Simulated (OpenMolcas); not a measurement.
# C3H9CrO3 (Cr(OMe)3): a chain of runs

Aim: a series of 13 runs (ROHF/ANO-RCC-MB, CASSCF(7,7)/ANO-RCC-VDZ, CASPT2(7,7)/ANO-RCC-VDZ, PC-NEVPT2(7,7)/ANO-RCC-VDZ, MC-PDFT[tBLYP](7,7)/ANO-RCC-VDZ, SC-NEVPT2(7,7)/ANO-RCC-VDZ, CASPT2[IPEA 0](7,7)/ANO-RCC-VDZ) of C3H9CrO3. 

The calculation is run with OpenMolcas 26.06.

1 further run of the same task is left out (it didn't finish).

## 1. The structure to begin with

C3H9CrO3 has 16 atoms, charge 0, and is taken as a quartet. SMILES: `C[O][Cr]([O]C)[O]C`. The shape comes from GFN2-xTB, which is rough for such elements, and wasn't checked as a minimum. This is one conformer, not always the lowest.

Bond lengths: Cr1–O2 1.750 Å, O2–C3 1.380 Å, Cr1–O7 1.750 Å, O7–C8 1.381 Å, Cr1–O12 1.749 Å, O12–C13 1.380 Å, C3–H4 1.099 Å, C3–H5 1.100 Å, C3–H6 1.101 Å, C8–H9 1.100 Å, C8–H10 1.100 Å, C8–H11 1.099 Å, C13–H14 1.099 Å, C13–H15 1.099 Å, C13–H16 1.101 Å. Some angles: Cr1–O2–C3 142.9°, O2–Cr1–O7 120.2°, O2–Cr1–O12 120.1°, O7–Cr1–O12 119.7°, Cr1–O7–C8 141.5°, Cr1–O12–C13 142.4°, O2–C3–H4 109.8°, O2–C3–H5 109.7°, O2–C3–H6 111.5°, O7–C8–H9 111.4°.

## 2. A single-point energy at ROHF/ANO-RCC-MB (DKH2) (run 1)

step1.inp

```
>>> EXPORT MOLCAS_PRINT=2

&gateway
  coord
  16
  angstrom
  Cr       0.050320      -0.056040      -0.234600
  O        1.771240       0.118260       0.028090
  C        2.712740       0.427880       0.987820
  H        3.268640       1.326900       0.687240
  H        3.424770      -0.403770       1.090130
  H        2.244140       0.613130       1.966940
  O       -0.905520       1.318220      -0.745090
  C       -1.361490       1.955880      -1.882020
  H       -0.883270       1.552990      -2.787340
  H       -1.144740       3.031950      -1.816670
  H       -2.449180       1.825160      -1.968470
  O       -0.723280      -1.604550       0.015100
  C       -1.366900      -2.364530       0.970610
  H       -0.801230      -3.288460       1.152900
  H       -2.370230      -2.635990       0.615030
  H       -1.466030      -1.817040       1.920340
  basis=ANO-RCC-MB
  group=NoSym

&seward

&scf
  uhf
  spin=4
  prorbitals=1

&rasscf
  fileorb=$Project.UnaOrb
  spin=4
  nactel=3 0 0
  inactive=36
  ras2=3
  outorbitals=Canonical
  orblisting=Nothing
```

Launch:

```bash
$ export MOLCAS_MEM=1860
$ pymolcas step1.inp > step1.log
```

Output:

```text
--- Start Module: gateway ---
[...]
--- Stop Module: gateway /rc=_RC_ALL_IS_WELL_ ---
[...]
      Basis functions           57
[...]
--- Start Module: scf ---
[...]
       Convergence after  24 Iterations
[...]
::    Total SCF energy                              -1392.9350840011
[...]
      Total spin, S                                     1.5185615987
[...]
--- Stop Module: scf /rc=_RC_ALL_IS_WELL_ ---
[...]
--- Start Module: rasscf ---
[...]
      Number of active orbitals                  3
[...]
      Spin quantum number                      1.5
[...]
      Active orbitals                            3
[...]
      Number of CSFs                             1
[...]
      Number of root(s) required                 1
[...]
      Convergence after 13 iterations
[...]
      printout of CI-coefficients larger than  0.05 for root  1
      energy=   -1392.928486
      conf/sym  111     Coeff  Weight
             1  uuu   1.00000 1.00000
      Natural orbitals and occupation numbers for root  1
      sym 1:   1.000000   1.000000   1.000000
      ************************************************************************************************************************
      *                                                    Final results                                                     *
[...]
::    RASSCF root number  1 Total energy:  -1392.92848589
[...]
      Total electronic charge=   75.000000
      Total            charge=   -0.000000
[...]
      Dipole Moment (debye):
      Origin of the operator (angstrom)=    0.0312   -0.0356   -0.1492
                   X= -1.3006E-01               Y=  1.5083E-01               Z=  7.8916E-01           Total=  8.1390E-01
      Quadrupole Moment (debye*angstrom):
[...]
--- Stop Module: rasscf /rc=_RC_ALL_IS_WELL_ ---
[...]
```

It took 17 s on 1 thread of Arm Neoverse V2, shared host; peak memory 0.41 GiB.

## 3. The excited states at CASSCF(7,7)/ANO-RCC-VDZ (DKH2, RICD fitting, 10 states averaged) (run 2)

step2.input

```
&GATEWAY
  Coord
  16
  angstrom
  Cr       0.050320      -0.056040      -0.234600
  O        1.771240       0.118260       0.028090
  C        2.712740       0.427880       0.987820
  H        3.268640       1.326900       0.687240
  H        3.424770      -0.403770       1.090130
  H        2.244140       0.613130       1.966940
  O       -0.905520       1.318220      -0.745090
  C       -1.361490       1.955880      -1.882020
  H       -0.883270       1.552990      -2.787340
  H       -1.144740       3.031950      -1.816670
  H       -2.449180       1.825160      -1.968470
  O       -0.723280      -1.604550       0.015100
  C       -1.366900      -2.364530       0.970610
  H       -0.801230      -3.288460       1.152900
  H       -2.370230      -2.635990       0.615030
  H       -1.466030      -1.817040       1.920340
  Basis = ANO-RCC-MB
  Group = NoSym

&SEWARD

&RASSCF
  FileOrb = $CurrDir/step1.RasOrb
  Alter = 2
  1 31 35
  1 32 36
  Spin = 4
  Nactel = 7 0 0
  Inactive = 34
  Ras2 = 7
  CIRoot = 10 10 1
  OrbListing = Nothing
>>> COPY $Project.RunFile RUNFIL1
>>> COPY $Project.RasOrb INPORB

&GATEWAY
  Coord
  16
  angstrom
  Cr       0.050320      -0.056040      -0.234600
  O        1.771240       0.118260       0.028090
  C        2.712740       0.427880       0.987820
  H        3.268640       1.326900       0.687240
  H        3.424770      -0.403770       1.090130
  H        2.244140       0.613130       1.966940
  O       -0.905520       1.318220      -0.745090
  C       -1.361490       1.955880      -1.882020
  H       -0.883270       1.552990      -2.787340
  H       -1.144740       3.031950      -1.816670
  H       -2.449180       1.825160      -1.968470
  O       -0.723280      -1.604550       0.015100
  C       -1.366900      -2.364530       0.970610
  H       -0.801230      -3.288460       1.152900
  H       -2.370230      -2.635990       0.615030
  H       -1.466030      -1.817040       1.920340
  Basis = ANO-RCC-VDZ
  Group = NoSym
  RICD

&SEWARD
>>> COPY $Project.RunFile RUNFIL2

&EXPBAS

&RASSCF
  FileOrb = $Project.ExpOrb
  Spin = 4
  Nactel = 7 0 0
  Inactive = 34
  Ras2 = 7
  CIRoot = 10 10 1
  OrbListing = Nothing
  OrbAppear = Compact
```

Launch:

```bash
$ export MOLCAS_MEM=1860
$ pymolcas step2.input > step2.log
```

Output:

```text
--- Start Module: gateway ---
[...]
--- Stop Module: gateway /rc=_RC_ALL_IS_WELL_ ---
[...]
      Basis functions           57
[...]
      Number of active orbitals                  7
[...]
      Spin quantum number                      1.5
[...]
      Active orbitals                            7
[...]
      Number of CSFs                           392
[...]
      Number of root(s) required                10
[...]
      Convergence after 42 iterations
[...]
      printout of CI-coefficients larger than  0.05 for root  1
      energy=   -1392.957428
      conf/sym  1111111     Coeff  Weight
             1  22uuu00  -0.89305 0.79754
             2  22uu0u0   0.09177 0.00842
             3  22uu00u   0.08642 0.00747
             7  u22uu00  -0.05663 0.00321
            19  22u0uu0  -0.07035 0.00495
            28  220uuu0  -0.12187 0.01485
[...]
      Natural orbitals and occupation numbers for root  1
      sym 1:   1.924465   1.889132   1.001596   0.995362   0.997918   0.115937   0.075591
      Natural orbitals and occupation numbers for root  2
      sym 1:   1.822965   1.969548   0.220943   0.956914   1.000240   0.984436   0.044953
      Natural orbitals and occupation numbers for root  3
      sym 1:   1.918137   1.870800   0.114470   0.974961   0.999856   0.156044   0.965732
[...]
::    RASSCF root number  1 Total energy:  -1392.95742778
::    RASSCF root number  2 Total energy:  -1392.89587445
[...]
      Basis functions           99
[...]
      Convergence after 32 iterations
[...]
      Natural orbitals and occupation numbers for root  7
      sym 1:   1.988031   1.992862   0.788125   1.000210   0.214976   0.223840   0.791956
      Natural orbitals and occupation numbers for root  8
      sym 1:   1.991920   1.992899   0.031139   0.030899   0.999976   0.976664   0.976504
      Natural orbitals and occupation numbers for root  9
      sym 1:   1.990423   1.994704   0.036936   0.970014   0.036433   0.971995   0.999495
      Natural orbitals and occupation numbers for root 10
      sym 1:   1.991272   1.994390   0.968948   0.037936   0.036441   0.971943   0.999070
      ************************************************************************************************************************
      *                                                    Final results                                                     *
[...]
::    RASSCF root number  7 Total energy:  -1393.20449062
::    RASSCF root number  8 Total energy:  -1393.12335079
::    RASSCF root number  9 Total energy:  -1393.08314242
::    RASSCF root number 10 Total energy:  -1393.08225247
[...]
      Total electronic charge=   75.000000
      Total            charge=   -0.000000
[...]
```

Wall time 45 s (1 thread of Arm Neoverse V2, shared host); peak memory 0.41 GiB.

The roots found:

```
excited state  energy (eV)
            1        1.171
            2        1.192
            3        1.432
            4        1.484
            5        1.730
            6        1.756
            7        3.964
            8        5.059
            9        5.083
```

Runs 3 to 7 aren't shown in full; the table further down has their settings and results.

## 4. The doublet: a single-point energy at SC-NEVPT2(7,7)/ANO-RCC-VDZ (DKH2, RICD fitting, pt2 variant SC-NEVPT2) (run 8)

step8.input

```
&GATEWAY
 COORD
 16
 angstrom
 Cr       0.050320      -0.056040      -0.234600
 O        1.771240       0.118260       0.028090
 C        2.712740       0.427880       0.987820
 H        3.268640       1.326900       0.687240
 H        3.424770      -0.403770       1.090130
 H        2.244140       0.613130       1.966940
 O       -0.905520       1.318220      -0.745090
 C       -1.361490       1.955880      -1.882020
 H       -0.883270       1.552990      -2.787340
 H       -1.144740       3.031950      -1.816670
 H       -2.449180       1.825160      -1.968470
 O       -0.723280      -1.604550       0.015100
 C       -1.366900      -2.364530       0.970610
 H       -0.801230      -3.288460       1.152900
 H       -2.370230      -2.635990       0.615030
 H       -1.466030      -1.817040       1.920340
 BASIS = ANO-RCC-VDZ
 GROUP = NoSym
 RICD

&SEWARD

&RASSCF
 FILEORB = $CurrDir/step2.RasOrb
 SPIN = 2
 NACTEL = 7 0 0
 INACTIVE = 34
 RAS2 = 7
 ORBLISTING = Nothing
 ORBAPPEAR = Compact

&CASPT2
 SC-NEVPT2
```

Launch:

```bash
$ export MOLCAS_MEM=1860
$ pymolcas step8.input > step8.log
```

Output:

```text
--- Start Module: gateway ---
[...]
--- Stop Module: gateway /rc=_RC_ALL_IS_WELL_ ---
[...]
      Basis functions           99
[...]
--- Start Module: rasscf ---
[...]
      Number of active orbitals                  7
[...]
      Spin quantum number                      0.5
[...]
      Active orbitals                            7
[...]
      Number of CSFs                           784
[...]
      Number of root(s) required                 1
[...]
      Convergence after 51 iterations
[...]
      printout of CI-coefficients larger than  0.05 for root  1
      energy=   -1393.246711
      conf/sym  1111111     Coeff  Weight
             2  22u2000  -0.07476 0.00559
            53  22u0200   0.98052 0.96142
           563  20u0202   0.08139 0.00662
           570  udu02ud  -0.06102 0.00372
           576  02u0220   0.08511 0.00724
           751  uuu02dd  -0.07092 0.00503
      Natural orbitals and occupation numbers for root  1
      sym 1:   1.967778   1.968786   1.000087   0.013740   1.985721   0.032458   0.031430
      ************************************************************************************************************************
      *                                                    Final results                                                     *
[...]
::    RASSCF root number  1 Total energy:  -1393.24671117
[...]
      Total electronic charge=   75.000000
      Total            charge=   -0.000000
[...]
      Dipole Moment (debye):
      Origin of the operator (angstrom)=    0.0312   -0.0356   -0.1492
                   X= -7.4321E-01               Y= -7.4574E-01               Z=  1.3688E+00           Total=  1.7269E+00
      Quadrupole Moment (debye*angstrom):
[...]
--- Stop Module: rasscf /rc=_RC_ALL_IS_WELL_ ---
[...]
--- Start Module: caspt2 ---
[...]
      E2 (Variational):          -0.8283521500
[...]
      E2 (Variational):          -0.8264779121
      Total energy:           -1394.0731890813
[...]
      Reference weight:           0.78599
[...]
::    SC-NEVPT2 Root  1     Total energy:  -1394.07318908
[...]
--- Stop Module: caspt2 /rc=_RC_ALL_IS_WELL_ ---
[...]
```

It took 23 s on 1 thread of Arm Neoverse V2, shared host; peak memory 0.16 GiB.

Runs 9 to 12 aren't shown in full; the table further down has their settings and results.

## 5. The excited states at CASPT2[IPEA 0](7,7)/ANO-RCC-VDZ (DKH2, RICD fitting, ipea shift 0 Eh, pt2 variant MS, 10 states averaged) (run 13)

step13.inp

```
>>> EXPORT MOLCAS_PRINT=2
&GATEWAY
Coord
16
angstrom
Cr       0.050320      -0.056040      -0.234600
O        1.771240       0.118260       0.028090
C        2.712740       0.427880       0.987820
H        3.268640       1.326900       0.687240
H        3.424770      -0.403770       1.090130
H        2.244140       0.613130       1.966940
O       -0.905520       1.318220      -0.745090
C       -1.361490       1.955880      -1.882020
H       -0.883270       1.552990      -2.787340
H       -1.144740       3.031950      -1.816670
H       -2.449180       1.825160      -1.968470
O       -0.723280      -1.604550       0.015100
C       -1.366900      -2.364530       0.970610
H       -0.801230      -3.288460       1.152900
H       -2.370230      -2.635990       0.615030
H       -1.466030      -1.817040       1.920340
Basis=ANO-RCC-VDZ
Group=NoSym
RICD
&SEWARD
&RASSCF
FileOrb=$CurrDir/step2.RasOrb
Spin=4
Nactel=7 0 0
Inactive=34
Ras2=7
CIRoot=10 10 1
LevShft=1
OrbListing=Nothing
OrbAppear=Compact
&CASPT2
Multistate=all
IPEA=0
Imaginary=0.3
```

Launch:

```bash
$ export MOLCAS_MEM=1860
$ pymolcas step13.inp > step13.log
```

Output:

```text
--- Start Module: gateway ---
[...]
--- Stop Module: gateway /rc=_RC_ALL_IS_WELL_ ---
[...]
      Basis functions           99
[...]
--- Start Module: rasscf ---
[...]
      Number of active orbitals                  7
[...]
      Spin quantum number                      1.5
[...]
      Active orbitals                            7
[...]
      Number of CSFs                           392
[...]
      Number of root(s) required                10
[...]
      Convergence after  5 iterations
[...]
      printout of CI-coefficients larger than  0.05 for root  1
      energy=   -1393.269043
      conf/sym  1111111     Coeff  Weight
             1  22uuu00   0.92981 0.86454
             3  22uu00u   0.06373 0.00406
            20  22u0u0u  -0.14471 0.02094
            28  220uuu0  -0.26889 0.07230
            30  220u0uu  -0.07327 0.00537
            32  2uduu0u   0.05404 0.00292
[...]
      Natural orbitals and occupation numbers for root  1
      sym 1:   1.980331   1.981483   0.977493   0.977640   0.999997   0.042157   0.040899
      Natural orbitals and occupation numbers for root  2
      sym 1:   1.991710   1.990350   0.626802   0.374065   1.000045   0.634221   0.382807
      Natural orbitals and occupation numbers for root  3
      sym 1:   1.989644   1.993140   0.731307   0.270586   1.000039   0.279020   0.736265
[...]
      Natural orbitals and occupation numbers for root  7
      sym 1:   1.988030   1.992860   0.788053   1.000210   0.215046   0.223914   0.791887
      Natural orbitals and occupation numbers for root  8
      sym 1:   1.991922   1.992899   0.031137   0.030896   0.999976   0.976665   0.976505
      Natural orbitals and occupation numbers for root  9
      sym 1:   1.990427   1.994702   0.036933   0.970015   0.036433   0.971997   0.999493
      Natural orbitals and occupation numbers for root 10
      sym 1:   1.991275   1.994394   0.968950   0.037933   0.036436   0.971941   0.999071
      ************************************************************************************************************************
      *                                                    Final results                                                     *
[...]
::    RASSCF root number  1 Total energy:  -1393.26904297
::    RASSCF root number  2 Total energy:  -1393.22601558
[...]
      Total electronic charge=   75.000000
      Total            charge=   -0.000000
[...]
--- Start Module: caspt2 ---
[...]
::    MS-CASPT2 Root  7     Total energy:  -1394.09148740
::    MS-CASPT2 Root  8     Total energy:  -1394.01079916
::    MS-CASPT2 Root  9     Total energy:  -1393.96599382
::    MS-CASPT2 Root 10     Total energy:  -1393.96527081
[...]
```

Wall time 53 s (1 thread of Arm Neoverse V2, shared host); peak memory 0.16 GiB.

The roots found:

```
excited state  energy (eV)
            1        1.305
            2        1.356
            3        1.630
            4        1.706
            5        2.105
            6        2.138
            7        4.334
            8        5.553
            9        5.572
```

## 6. Overview of the runs

```csv
run,level,integral approximation,task,partner,energy (Eh),dipole moment (D) of the reference,wall time
1,ROHF/ANO-RCC-MB (DKH2),none,energy,base,-1392.928486,0.81,17 s
2,"CASSCF(7,7)/ANO-RCC-VDZ (DKH2, RICD fitting, 10 states averaged)",RICD,excited,base,-1393.269041,1.16,45 s
3,"CASSCF(7,7)/ANO-RCC-VDZ (DKH2, RICD fitting, multiplet size 4, 10 states averaged)",RICD,magnetism,base,-1393.269044,–,14 s
4,"CASPT2(7,7)/ANO-RCC-VDZ (DKH2, RICD fitting, ipea shift 0.25 Eh, multiplet size 4, pt2 variant XMS, 10 states averaged)",RICD,magnetism,base,-1394.176455,–,50 s
5,"PC-NEVPT2(7,7)/ANO-RCC-VDZ (DKH2, RICD fitting, pt2 variant QD-PC-NEVPT2, 10 states averaged)",RICD,excited,base,-1394.150622,1.16,34 s
6,"MC-PDFT[tBLYP](7,7)/ANO-RCC-VDZ (DKH2, RICD fitting, 10 states averaged)",RICD,excited,base,-1396.387077,1.16,44 s
7,"CASPT2(7,7)/ANO-RCC-VDZ (DKH2, RICD fitting, ipea shift 0.25 Eh, pt2 variant SS)",RICD,energy,other spin,-1394.086653,1.73,25 s
8,"SC-NEVPT2(7,7)/ANO-RCC-VDZ (DKH2, RICD fitting, pt2 variant SC-NEVPT2)",RICD,energy,other spin,-1394.073189,1.73,23 s
9,"CASPT2(7,7)/ANO-RCC-VDZ (DKH2, RICD fitting, ipea shift 0.25 Eh, pt2 variant SS)",RICD,energy,other spin,-1393.979797,7.72,39 s
10,"SC-NEVPT2(7,7)/ANO-RCC-VDZ (DKH2, RICD fitting, pt2 variant SC-NEVPT2)",RICD,energy,other spin,-1393.958109,7.72,36 s
11,"CASPT2(7,7)/ANO-RCC-VDZ (DKH2, RICD fitting, ipea shift 0.25 Eh, pt2 variant SS)",RICD,energy,base,-1394.145560,1.51,23 s
12,"SC-NEVPT2(7,7)/ANO-RCC-VDZ (DKH2, RICD fitting, pt2 variant SC-NEVPT2)",RICD,energy,base,-1394.119558,1.51,20 s
13,"CASPT2[IPEA 0](7,7)/ANO-RCC-VDZ (DKH2, RICD fitting, ipea shift 0 Eh, pt2 variant MS, 10 states averaged)",RICD,excited,base,-1394.170055,1.16,53 s
```

## 7. Results

| quantity | value |
| --- | --- |
| run 13, CASPT2[IPEA 0](7,7)/ANO-RCC-VDZ: energy of the lowest of 10 roots | -1394.17005 Eh |
| run 13, CASPT2[IPEA 0](7,7)/ANO-RCC-VDZ: dipole moment (CASSCF density) | 1.16 D |
| run 13, CASPT2[IPEA 0](7,7)/ANO-RCC-VDZ: lowest excitation energy within this active space | 1.30 eV |
| vertical energy of the doublet above the quartet, CASPT2(7,7)/ANO-RCC-VDZ | 1.603 eV |
| vertical energy of the sextet above the quartet, CASPT2(7,7)/ANO-RCC-VDZ | 4.511 eV |
| vertical energy of the sextet above the quartet, SC-NEVPT2(7,7)/ANO-RCC-VDZ | 4.393 eV |
| vertical energy of the doublet above the quartet, SC-NEVPT2(7,7)/ANO-RCC-VDZ | 1.262 eV |

**Reading.** At CASPT2(7,7)/ANO-RCC-VDZ: at this shape the doublet lies 1.60 eV (37 kcal/mol) above the quartet. At CASPT2(7,7)/ANO-RCC-VDZ: at this shape the sextet lies 4.51 eV (104 kcal/mol) above the quartet. At SC-NEVPT2(7,7)/ANO-RCC-VDZ: at this shape the sextet lies 4.39 eV (424 kJ/mol) above the quartet. At SC-NEVPT2(7,7)/ANO-RCC-VDZ: at this shape the doublet lies 1.26 eV (29 kcal/mol) above the quartet. In run 1 the basis is minimal, so the values are rough. All runs together took 7 min, the longest 53 s.
